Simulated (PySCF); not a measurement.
**C2H3F2Si (SMILES [CH]=C[SiH](F)F) at 6 levels**

Aim: a comparison of 6 runs (UBHLYP/cc-pVDZ, UBLYP/cc-pVDZ, UM06-2X/cc-pVDZ, UPBE/cc-pVDZ, UPBE0/cc-pVDZ, UTPSS/cc-pVDZ) of C2H3F2Si. The job is set up through a Python script.

The calculation is run with PySCF 2.14.0.

### Step 1. The system as given

C2H3F2Si has 8 atoms, charge 0, and is taken as a doublet. As SMILES, `[CH]=C[SiH](F)F`. The Si3–F4 distance was set to 2.382 Å, away from the relaxed value. At this shape a bond of the SMILES string is far longer than usual.

Bond lengths: C1–C2 1.305 Å, C2–Si3 1.846 Å, Si3–F5 1.588 Å, C1–H6 1.082 Å, C2–H7 1.091 Å, Si3–H8 1.473 Å. Angles: C1–C2–Si3 118.6°, C2–Si3–F5 110.3°, C1–C2–H7 120.9°, Si3–C2–H7 120.5°, C2–C1–H6 137.0°, C2–Si3–H8 112.0°, F5–Si3–H8 108.9°. A long bond or contact: Si3–F4 2.382 Å.

### Step 2. The energy at UBHLYP/cc-pVDZ (run 1)

Contents of input.py:

```python
from pyscf import gto, dft

mol = gto.Mole()
mol.atom = '''
C      0.839999     1.216296     1.778618
C      0.933499     0.860996     0.526118
Si    -0.617601     0.500496    -0.407682
F     -0.572000    -1.723000    -1.260300
F     -0.735101     1.454596    -1.671382
H      0.048499     1.376996     2.499318
H      1.906299     0.778096     0.038318
H     -1.817801     0.666996     0.430618
'''
mol.spin = 1
mol.charge = 0
mol.basis = 'cc-pvdz'
mol.verbose = 3
mol.max_memory = 1860
mol.build()

mf = dft.UKS(mol)
mf.xc = 'bhandhlyp'
mf.grids.level = 5
mf.conv_tol = 1e-10
mf.kernel()
if not mf.converged:
    mf = mf.newton().run(mf.mo_coeff, mf.mo_occ)

e_tot = mf.e_tot
print(f'total energy: {e_tot:.8f} hartree')
```

Launch:

```bash
OMP_NUM_THREADS=1 python input.py
```

Log:

```text
WARN: HOMO -0.190692600279306 >= LUMO -0.190692600279305

converged SCF energy = -566.977286680358  <S^2> = 0.77184842  2S+1 = 2.0217304
total energy: -566.97728668 hartree
```

Run time: 65 s. Hardware: 1 thread of Arm Neoverse V2, shared host; peak memory 0.47 GiB.

### Step 3. A single-point energy at UBLYP/cc-pVDZ (run 2)

Contents of input.py:

```python
from pyscf import gto, dft

mol = gto.M(
    atom=[
    ('C', (0.839999, 1.216296, 1.778618)),
    ('C', (0.933499, 0.860996, 0.526118)),
    ('Si', (-0.617601, 0.500496, -0.407682)),
    ('F', (-0.572000, -1.723000, -1.260300)),
    ('F', (-0.735101, 1.454596, -1.671382)),
    ('H', (0.048499, 1.376996, 2.499318)),
    ('H', (1.906299, 0.778096, 0.038318)),
    ('H', (-1.817801, 0.666996, 0.430618)),
],
    charge=0,
    max_memory=1860,
    verbose=3,
    basis='cc-pvdz',
    spin=1,
)

ks = dft.UKS(mol, xc='blyp')
ks.grids.level = 5
ks.conv_tol = 1e-10
ks.kernel()
if not ks.converged:
    ks = ks.newton().run(ks.mo_coeff, ks.mo_occ)

e_tot = ks.e_tot
print('E = %.10f Eh' % e_tot)
```

Launch:

```bash
OMP_NUM_THREADS=1 python input.py
```

Log:

```text
WARN: HOMO -0.208681709718237 >= LUMO -0.208681709718235

converged SCF energy = -567.056474093462  <S^2> = 0.75660229  2S+1 = 2.0065914
E = -567.0564740935 Eh
```

It took 55 s on 1 thread of Arm Neoverse V2, shared host; peak memory 0.47 GiB.

### Step 4. A single-point energy at UM06-2X/cc-pVDZ (run 3)

Contents of input.py:

```python
from pyscf import gto, dft

system = gto.M(
    atom='''
C      0.839999     1.216296     1.778618
C      0.933499     0.860996     0.526118
Si    -0.617601     0.500496    -0.407682
F     -0.572000    -1.723000    -1.260300
F     -0.735101     1.454596    -1.671382
H      0.048499     1.376996     2.499318
H      1.906299     0.778096     0.038318
H     -1.817801     0.666996     0.430618
''',
    max_memory=1860,
    basis='cc-pvdz',
    spin=1,
    verbose=3,
    charge=0,
)

calc0 = dft.UKS(system, xc='m06-2x')
calc0.conv_tol = 1e-10
calc0.grids.level = 5
calc0.kernel()
if not calc0.converged:
    calc0 = calc0.newton().run(calc0.mo_coeff, calc0.mo_occ)

energy = calc0.e_tot
print('E = %.10f Eh' % energy)
```

Launch:

```bash
OMP_NUM_THREADS=1 python input.py
```

Log:

```text
WARN: HOMO -0.189996386315148 >= LUMO -0.189996386315149

converged SCF energy = -566.972163645857  <S^2> = 0.76718908  2S+1 = 2.0171158
E = -566.9721636459 Eh
```

It took 2 min on 1 thread of Arm Neoverse V2, shared host; peak memory 0.52 GiB.

Runs 4 to 5 aren't shown in full; the table further down has their settings and results.

### Step 5. The energy at UTPSS/cc-pVDZ (run 6)

Contents of input.xyz:

```xyz
8
C2H3F2Si
C      0.839999     1.216296     1.778618
C      0.933499     0.860996     0.526118
Si    -0.617601     0.500496    -0.407682
F     -0.572000    -1.723000    -1.260300
F     -0.735101     1.454596    -1.671382
H      0.048499     1.376996     2.499318
H      1.906299     0.778096     0.038318
H     -1.817801     0.666996     0.430618
```

Contents of run.py:

```python
from pyscf import gto, dft

mol = gto.Mole()
mol.atom = 'input.xyz'
mol.spin = 1
mol.basis = 'cc-pvdz'
mol.charge = 0
mol.verbose = 3
mol.max_memory = 1860
mol.build()

ks = dft.UKS(mol, xc='tpss')
ks.grids.level = 5
ks.conv_tol = 1e-10
ks.kernel()
if not ks.converged:
    ks = ks.newton().run(ks.mo_coeff, ks.mo_occ)

e_tot = ks.e_tot
print('Final energy', e_tot)
```

Launch:

```bash
OMP_NUM_THREADS=1 python run.py
```

Log:

```text
WARN: HOMO -0.215168702640432 >= LUMO -0.215168702640433

converged SCF energy = -567.163832762335  <S^2> = 0.76294252  2S+1 = 2.0129009
Final energy -567.163832762335
```

Wall time 1.9 min (1 thread of Arm Neoverse V2, shared host); peak memory 0.52 GiB.

### Step 6. The series

| run | level | energy (Eh) | dipole moment (D) | HOMO energy (eV) | LUMO energy (eV) | wall time |
| --- | --- | --- | --- | --- | --- | --- |
| 1 | UBHLYP/cc-pVDZ | -566.977287 | 5.28 | -9.12 | -2.22 | 65 s |
| 2 | UBLYP/cc-pVDZ | -567.056474 | 4.39 | -5.98 | -4.28 | 55 s |
| 3 | UM06-2X/cc-pVDZ | -566.972164 | 5.21 | -8.82 | -2.21 | 2 min |
| 4 | UPBE/cc-pVDZ | -566.665344 | 4.43 | -6.16 | -4.32 | 55 s |
| 5 | UPBE0/cc-pVDZ | -566.693703 | 4.90 | -7.74 | -3.26 | 62 s |
| 6 | UTPSS/cc-pVDZ | -567.163833 | 4.52 | -6.34 | -4.07 | 1.9 min |

### Step 7. Summary of results

| quantity | value |
| --- | --- |
| run 6: total energy | -567.16383 Eh |
| run 6: dipole moment | 4.52 D |
| run 6: HOMO energy (highest over α and β) | -6.34 eV |
| run 6: LUMO energy (lowest over α and β) | -4.07 eV |
| run 6: ⟨S²⟩ | 0.763 |

The dipole moment (its size) runs from 4.39 D (UBLYP/cc-pVDZ) to 5.28 D (UBHLYP/cc-pVDZ). Totals of different functionals can't be ranked against each other. All runs together took 7.8 min, the longest 2 min.
